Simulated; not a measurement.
A first try at an atomisation energy of AlGeH8NSi, SMILES [AlH2][NH][SiH2][GeH3], using the program through its Python package.

Input file `algeh8nsi.xyz`:
```text
12

Al   -1.44700    1.62880    0.20540
N     0.12590    1.19490    1.08420
Si    0.27290   -0.58280    1.00580
Ge    0.96990   -1.24600   -1.12110
H    -1.72020    1.24560   -1.34740
H    -2.62660    2.50000    0.97510
H     0.94430    1.60810    0.53810
H    -0.90930   -1.22240    1.41900
H     1.37400   -0.97570    1.99010
H     2.21100   -0.54430   -1.50950
H    -0.24370   -0.87720   -2.08770
H     1.12570   -2.78410   -1.11800
```

`tae.py`:
```python
from collections import Counter

import dft as az


def energy(molecule, charge=0, unpaired=0):
    calc = (
        molecule.calculation()
        .basis(gaussian="cc-pVDZ")
        .functional("hf")
        .kpoints(2, 2, 2)
    )
    if charge:
        calc = calc.charge(charge)
    if unpaired:
        calc = calc.spin("collinear", total=unpaired)
    return calc.run(threads=1).report["free_energy_ev"]

geometry = az.Crystal.molecule_from_extxyz("algeh8nsi.xyz")

unpaired = {"Al": 1, "N": 3, "Si": 2, "Ge": 2, "H": 1}
counts = Counter(site.symbol for site in geometry.cartesian_sites)
atom_energy = {s: energy(az.Crystal.molecule().atom(s, (0, 0, 0)), 0, unpaired[s]) for s in counts}
whole = energy(geometry, 0, 0)
for s, e in atom_energy.items():
    print(f"{s:2s} x{counts[s]}  {e:14.5f} eV")
print(f"AlGeH8NSi: {whole:.5f} eV")
split = sum(counts[s] * e for s, e in atom_energy.items()) - whole
print(f"atomisation energy (no zero-point term): {23.060548 * split:.1f} kcal/mol, {split / sum(counts.values()):.3f} eV an atom")
```

```console
$ python tae.py
Traceback (most recent call last):
  File "tae.py", line 23, in <module>
    atom_energy = {s: energy(az.Crystal.molecule().atom(s, (0, 0, 0)), 0, unpaired[s]) for s in counts}
                      ~~~~~~^^^^^^^^^^^^^^^^^^^^^^^^^^^^^^^^^^^^^^^^^^^^^^^^^^^^^^^^^^
  File "tae.py", line 17, in energy
    return calc.run(threads=1).report["free_energy_ev"]
           ~~~~~~~~^^^^^^^^^^^
  ...
dft.RefusalError: invalid value for `basis.gaussian`: such a run doesn't read kpoints; remove what it names
```
(Library frames cut from the traceback.)

Why does it end like this?

The fault: a molecule in a Gaussian basis takes no k-points. The change:

```diff
--- before
+++ after
@@ -10,3 +10,2 @@
         .functional("hf")
-        .kpoints(2, 2, 2)
     )
```

After the fix:

Running `python tae.py` prints:
```text
Al x1     -6581.71349 eV
N  x1     -1480.05762 eV
Si x1     -7860.01100 eV
Ge x1    -56471.56286 eV
H  x8       -13.58606 eV
AlGeH8NSi: -72526.16295 eV
atomisation energy (no zero-point term): 556.4 kcal/mol, 2.011 eV an atom
```

Total energies depend on the basis set; only differences at equal settings carry meaning. The geometry is a force-field or estimated start, not a minimum of this method, and the basis set is short of its limit. All parts are taken at fixed geometry, without zero-point energy. Hartree-Fock leaves correlation out, so bond, atomisation and ionisation energies come out well too low. For Al to Cl the sets with a tight d function, cc-pV(X+d)Z, are usual. Timing: 3.5 s on 1 thread of Arm Neoverse V2 (shared host), peak memory 0.32 GiB.
